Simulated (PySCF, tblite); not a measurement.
**C₃H₇F₃GeSi: geometry, infrared bands and NMR shifts**

Wanted: the infrared bands and NMR shifts of C₃H₇F₃GeSi (`FC(F)(F)/C=[CH]\[GeH2][SiH3]`), by calculation.

The runs use tblite 0.8.0 and PySCF 2.14.0, with density-fitted response routines of our own; the level of theory stands in each step. All values are computed, except where a source is named. Atoms count from 0, in the outputs and in this text.

## 1. The molecule as given

15 atoms, charge 0, multiplicity 1; geometry from: force field or distance geometry start.

Bonds of the start (Å): F0–C1 1.38, C1–F2 1.37, C1–F3 1.38, C1–C4 1.49, C4–C5 1.32, C5–Ge6 1.93, Ge6–Si7 2.31, C4–H8 1.08, C5–H9 1.09, Ge6–H10 1.55, Ge6–H11 1.58, Si7–H12 1.47, Si7–H13 1.46, Si7–H14 1.49.

## 2. Geometry optimisation with GFN2-xTB

Job settings and geometry (Å):

```
{"job": {"kind": "relax", "xc": "GFN2-xTB", "basis": "xTB"}, "charge": 0, "multiplicity": 1}
F     -0.680000    -1.195100    -0.872500
C     -1.847400    -0.478100    -0.683700
F     -2.243700     0.031300    -1.896000
F     -2.804600    -1.335500    -0.172300
C     -1.698200     0.675900     0.253100
C     -0.642700     0.881300     1.012000
Ge     0.880300    -0.298900     1.050600
Si     2.305600     0.058400    -0.732800
H     -2.515200     1.381900     0.272100
H     -0.625600     1.757600     1.659000
H      1.595000    -0.065800     2.407100
H      0.449700    -1.814100     1.073200
H      2.408300    -1.224400    -1.437400
H      3.634500     0.510800    -0.314400
H      1.779800     1.122600    -1.639700
```

On the command line:

```
$ OMP_NUM_THREADS=1 python probes_run.py task.json out
```

This one command runs all jobs of the session in turn.

The log of the run:

```text
step      E/eV     max force
  0    -756.83838    1.836
  1    -756.98963    1.094
  2    -757.10456    0.948
  3    -757.12413    0.670
  4    -757.13845    0.315
  5    -757.15141    0.280
  6    -757.16147    0.411
  7    -757.17456    0.444
  8    -757.18354    0.258
  9    -757.18911    0.164
 10    -757.19274    0.156
 11    -757.19659    0.212
 12    -757.20039    0.163
 13    -757.20330    0.140
 14    -757.20530    0.111
 15    -757.20689    0.107
 16    -757.20831    0.119
 17    -757.20952    0.133
 18    -757.21047    0.096
 19    -757.21115    0.067
 20    -757.21158    0.056
 21    -757.21191    0.059
 22    -757.21227    0.062
 23    -757.21274    0.086
 24    -757.21323    0.072
 25    -757.21357    0.036
 26    -757.21374    0.027
 27    -757.21386    0.030
 28    -757.21398    0.030
 29    -757.21411    0.034
 30    -757.21422    0.040
 31    -757.21434    0.041
 32    -757.21450    0.041
 33    -757.21469    0.046
 34    -757.21487    0.037
 35    -757.21501    0.032
 36    -757.21511    0.026
 37    -757.21521    0.028
 38    -757.21534    0.038
 39    -757.21552    0.044
 40    -757.21574    0.043
 41    -757.21598    0.047
 42    -757.21620    0.044
 43    -757.21638    0.034
 44    -757.21658    0.038
 45    -757.21679    0.043
 46    -757.21702    0.040
 47    -757.21725    0.038
 48    -757.21751    0.042
 49    -757.21780    0.060
 50    -757.21812    0.068
 51    -757.21842    0.056
 52    -757.21866    0.036
 53    -757.21884    0.035
 54    -757.21896    0.026
 55    -757.21905    0.025
 56    -757.21914    0.026
 57    -757.21925    0.041
 58    -757.21938    0.048
 59    -757.21950    0.031
 60    -757.21960    0.021
 61    -757.21966    0.021
 62    -757.21977    0.028
 63    -757.21989    0.027
 64    -757.21999    0.026
 65    -757.22007    0.028
 66    -757.22018    0.030
 67    -757.22033    0.040
 68    -757.22055    0.051
 69    -757.22083    0.053
 70    -757.22117    0.074
 71    -757.22157    0.059
 72    -757.22204    0.076
 73    -757.22267    0.066
 74    -757.22309    0.151
 75    -757.22398    0.090
 76    -757.22506    0.089
 77    -757.22720    0.255
 78    -757.22870    0.190
 79    -757.23179    0.104
 80    -757.23241    0.334
 81    -757.23448    0.092
 82    -757.23590    0.064
 83    -757.23739    0.130
 84    -757.23877    0.128
 85    -757.24047    0.065
 86    -757.24117    0.056
 87    -757.24193    0.081
 88    -757.24252    0.048
 89    -757.24299    0.047
 90    -757.24327    0.040
 91    -757.24355    0.034
 92    -757.24375    0.030
 93    -757.24387    0.023
 94    -757.24395    0.020
 95    -757.24400    0.020
 96    -757.24404    0.018
 97    -757.24407    0.015
 98    -757.24410    0.012
 99    -757.24414    0.011
100    -757.24415    0.011
101    -757.24416    0.008
```

Step by step: (not every step is listed)

| step | energy from step 0 (eV) | largest force (eV/Å) |
| --- | --- | --- |
| 0 | 0.0000 | 1.8358 |
| 1 | -0.1513 | 1.0937 |
| 2 | -0.2662 | 0.9477 |
| 3 | -0.2858 | 0.6696 |
| 4 | -0.3001 | 0.3153 |
| 5 | -0.3130 | 0.2805 |
| 6 | -0.3231 | 0.4113 |
| 7 | -0.3362 | 0.4443 |
| 8 | -0.3452 | 0.2580 |
| 16 | -0.3699 | 0.1191 |
| 24 | -0.3748 | 0.0722 |
| 32 | -0.3761 | 0.0408 |
| 40 | -0.3774 | 0.0427 |
| 48 | -0.3791 | 0.0422 |
| 56 | -0.3808 | 0.0258 |
| 64 | -0.3816 | 0.0261 |
| 72 | -0.3837 | 0.0763 |
| 80 | -0.3940 | 0.3338 |
| 88 | -0.4041 | 0.0477 |
| 96 | -0.4057 | 0.0175 |
| 97 | -0.4057 | 0.0146 |
| 98 | -0.4057 | 0.0116 |
| 99 | -0.4058 | 0.0109 |
| 100 | -0.4058 | 0.0114 |
| 101 | -0.4058 | 0.0078 |

Close pairs (by a distance rule), those that changed most:

| bond | before (Å) | after (Å) | change (Å) |
| --- | --- | --- | --- |
| Ge6–H11 | 1.575 | 1.502 | -0.073 |
| Ge6–Si7 | 2.311 | 2.350 | +0.039 |
| C5–Ge6 | 1.927 | 1.965 | +0.038 |
| C1–F3 | 1.383 | 1.346 | -0.037 |
| C1–F2 | 1.373 | 1.337 | -0.036 |
| Ge6–H10 | 1.551 | 1.516 | -0.035 |
| Si7–H14 | 1.494 | 1.463 | -0.031 |
| F0–C1 | 1.383 | 1.355 | -0.028 |

The final coordinates are the input of the step that follows.

## 3. Harmonic vibrations with GFN2-xTB

Job settings and geometry (Å):

```
{"job": {"kind": "ir", "xc": "GFN2-xTB", "basis": "xTB"}, "charge": 0, "multiplicity": 1}
F     -0.759492    -0.700006    -1.330154
C     -1.894780    -0.409129    -0.649478
F     -2.855887    -0.259686    -1.567040
F     -2.189970    -1.528926     0.037311
C     -1.732250     0.780690     0.231069
C     -0.645767     0.899359     0.977951
Ge     0.852321    -0.372940     0.981238
Si     2.420427    -0.001860    -0.728890
H     -2.556527     1.479621     0.203826
H     -0.564684     1.775437     1.607427
H      1.402564    -0.162730     2.378407
H      0.248698    -1.745476     1.073667
H      2.637217    -1.227214    -1.492517
H      3.687395     0.420093    -0.129809
H      1.946323     1.060757    -1.614919
```

The log of the run:

```text
mode    cm-1     km/mol
  1      24.7      0.09
  2      51.8      0.73
  3      56.7      0.21
  4      77.0      0.13
  5     130.4      8.04
  6     228.7      1.63
  7     246.1      2.46
  8     355.2     42.67
  9     360.6      9.99
 10     399.1     11.74
 11     422.2      1.05
 12     472.0     23.93
 13     487.8      1.90
 14     498.6      5.25
 15     505.7     22.78
 16     541.2     38.34
 17     606.9      4.51
 18     662.5    463.09
 19     706.4     31.80
 20     725.8    291.90
 21     770.5    133.26
 22     778.9    130.29
 23     787.2    249.13
 24     818.7     33.18
 25     894.3    128.27
 26     924.2      7.54
 27    1011.5    349.34
 28    1049.6    232.05
 29    1149.6    135.36
 30    1186.8     73.45
 31    1299.5     53.77
 32    1660.2      8.37
 33    1892.7    369.49
 34    1994.3    397.62
 35    2256.0    224.77
 36    2264.5    267.70
 37    2287.1    283.88
 38    3041.5     20.53
 39    3063.3     18.44
```

Which atoms move in the most intense modes:

| cm⁻¹ | km/mol | atoms |
| --- | --- | --- |
| 662 | 463.1 | H11 39 %, H10 27 % |
| 726 | 291.9 | H8 23 %, C4 21 %, H9 20 % |
| 787 | 249.1 | H14 28 %, H13 28 %, H12 13 % |
| 1012 | 349.3 | C1 69 %, F0 11 % |
| 1893 | 369.5 | H10 90 % |
| 1994 | 397.6 | H11 89 % |
| 2264 | 267.7 | H14 92 % |
| 2287 | 283.9 | H12 94 % |

## 4. NMR shieldings: PBE0/pcSseg-1

Settings changed since step 3:

```diff
@@ -1,2 +1,2 @@
-{"job": {"kind": "ir", "xc": "GFN2-xTB", "basis": "xTB"}, "charge": 0, "multiplicity": 1}
+{"job": {"kind": "nmr", "xc": "PBE0", "basis": "pcSseg-1"}, "charge": 0, "multiplicity": 1}
 F     -0.759492    -0.700006    -1.330154
```

Method: GIAO PBE0/pcSseg-1 NMR shielding, non-relativistic, gas phase.

The log of the run:

```text
coarse grid: 62576 points
cycle   1  E = -2783.2920718913  dE =  3.088e-01  |g| = 1.197e+00  |ddm| = 3.581e+00
cycle   2  E = -2783.1507047936  dE =  1.414e-01  |g| = 1.517e+00  |ddm| = 1.256e+00
cycle   3  E = -2783.4517269450  dE = -3.010e-01  |g| = 1.676e-01  |ddm| = 8.157e-01
cycle   4  E = -2783.4553771183  dE = -3.650e-03  |g| = 8.195e-02  |ddm| = 1.473e-01
cycle   5  E = -2783.4566437418  dE = -1.267e-03  |g| = 1.952e-02  |ddm| = 7.050e-02
cycle   6  E = -2783.4567310831  dE = -8.734e-05  |g| = 4.170e-03  |ddm| = 1.772e-02
cycle   7  E = -2783.4567345256  dE = -3.442e-06  |g| = 7.303e-04  |ddm| = 4.305e-03
final grid: 131008 points
cycle   8  E = -2783.4567322981  dE = -9.952e-08  |g| = 8.543e-04  |ddm| = 3.254e-03
cycle   9  E = -2783.4567322214  dE =  7.675e-08  |g| = 1.154e-03  |ddm| = 1.786e-03
cycle  10  E = -2783.4567324538  dE = -2.325e-07  |g| = 1.040e-04  |ddm| = 8.763e-04
cycle  11  E = -2783.4567324564  dE = -2.606e-09  |g| = 4.288e-05  |ddm| = 1.499e-04
cycle  12  E = -2783.4567324568  dE = -4.043e-10  |g| = 5.697e-06  |ddm| = 3.305e-05
converged SCF energy = -2783.4567324568

GIAO shielding tensors (ppm)
atom      isotropic    diamagn.    paramagn.     s11        s22        s33       span
  0 F      243.476     480.740    -237.263    165.175    242.690    322.564    157.390
  1 C       54.111     241.911    -187.800     45.748     50.841     65.744     19.996
  2 F      255.649     470.573    -214.924    178.187    242.273    346.487    168.300
  3 F      235.904     475.103    -239.199    165.247    216.986    325.479    160.233
  4 C       43.048     256.377    -213.329    -75.374     69.842    134.677    210.051
  5 C       32.311     260.164    -227.853    -98.092     16.370    178.656    276.748
  6 Ge    1607.163    2757.809   -1150.645   1549.272   1579.168   1693.050    143.778
  7 Si     454.861     879.533    -424.671    440.455    454.231    469.899     29.444
  8 H       24.824      29.568      -4.744     22.715     24.137     27.621      4.906
  9 H       24.369      31.729      -7.360     21.816     23.507     27.783      5.968
 10 H       27.820      29.913      -2.093     21.051     22.350     40.060     19.009
 11 H       27.223      30.455      -3.233     19.769     24.199     37.701     17.932
 12 H       27.959      28.162      -0.203     24.089     25.969     33.819      9.730
 13 H       28.048      28.037       0.012     23.875     25.628     34.641     10.766
 14 H       28.138      28.488      -0.350     24.128     26.997     33.291      9.163
```

Wall time 67 s (1 thread of Arm Neoverse N1, shared host); peak memory 0.84 GiB.

The references, computed at this level on geometries of the same kind, shield at (ppm): 1H TMS 31.72, 13C TMS 186.9, 29Si TMS 349.2, 19F CFCl3 170.9, 73Ge GeMe4 1331. Their shielding less the atom's gives the shift. The references are single molecules in the gas phase, so shifts against H2O, NH3, PH3, H3PO4 or CFCl3 are not on the usual liquid scales and can be off by tens of ppm. Atoms listed in one row are averaged.

| atoms | environment | σ (ppm) | δ (ppm) |
| --- | --- | --- | --- |
| C5 | alkene CH | 32.3 | 154.6 |
| C4 | alkene CH | 43.0 | 143.9 |
| C1 | CF3 carbon | 54.1 | 132.8 |
| H9 | hydrogen on an alkene CH | 24.37 | 7.35 |
| H8 | hydrogen on an alkene CH | 24.82 | 6.89 |
| H10, H11 | hydrogen on a germanium bonded to C, Si | 27.52 | 4.20 |
| H12, H13, H14 | hydrogen on a silicon bonded to Ge | 28.05 | 3.67 |
| F0, F2, F3 | fluorine of a CF3 group | 245.0 | -74.1 |
| Ge6 | germanium bonded to C, Si, 2 H | 1607 | -276 |
| Si7 | silicon bonded to Ge, 3 H | 454.9 | -105.7 |

The run also stored atomic charges by several schemes (e):

| atoms | Mulliken | IAO | Hirshfeld | ESP fit |
| --- | --- | --- | --- | --- |
| F0, F2, F3 | -0.27 | -0.28 | -0.09 | -0.21 |
| C1 | 0.79 | 0.79 | 0.26 | 0.66 |
| C4 | -0.15 | -0.20 | -0.08 | -0.34 |
| C5 | -0.40 | -0.33 | -0.11 | -0.17 |
| Ge6 | 0.05 | 0.34 | 0.22 | 0.15 |
| Si7 | 0.40 | 0.33 | 0.22 | 0.26 |

Mayer bond orders: F0–C1 0.94, C1–F2 1.00, C1–F3 0.99, C1–C4 1.03, C4–C5 1.84, C5–Ge6 0.82, Ge6–Si7 0.88.

## 5. Outcome

```
                                                                 quantity                       value
                                strongest single infrared mode (GFN2-xTB)        662 cm⁻¹, 463 km/mol
                                             zero-point energy (GFN2-xTB)               52.5 kcal/mol
                                   13C shifts against TMS (PBE0/pcSseg-1)     154.6, 143.9, 132.8 ppm
   1H shifts against TMS (PBE0/pcSseg-1, means over atoms taken as alike)  7.35, 6.89, 4.20, 3.67 ppm
19F shifts against CFCl3 (PBE0/pcSseg-1, means over atoms taken as alike)                   -74.1 ppm
                                73Ge shifts against GeMe4 (PBE0/pcSseg-1)                    -276 ppm
                                  29Si shifts against TMS (PBE0/pcSseg-1)                  -105.7 ppm
```

What this shows: Relaxing lowered the energy by 0.406 eV in 101 steps; the close pair that moved most is Ge6–H11, from 1.575 to 1.502 Å. No mode is imaginary among the 39: a minimum at this level. Unscaled tight-binding wavenumbers are off by several per cent, some by more. Its intensities can rank the bands wrongly. At PBE0/pcSseg-1: The widest tensor belongs to C5: span 277 ppm, with a paramagnetic part of -228 ppm. Spin-orbit coupling is left out, which matters for shieldings and couplings at and beside the heavy atoms.
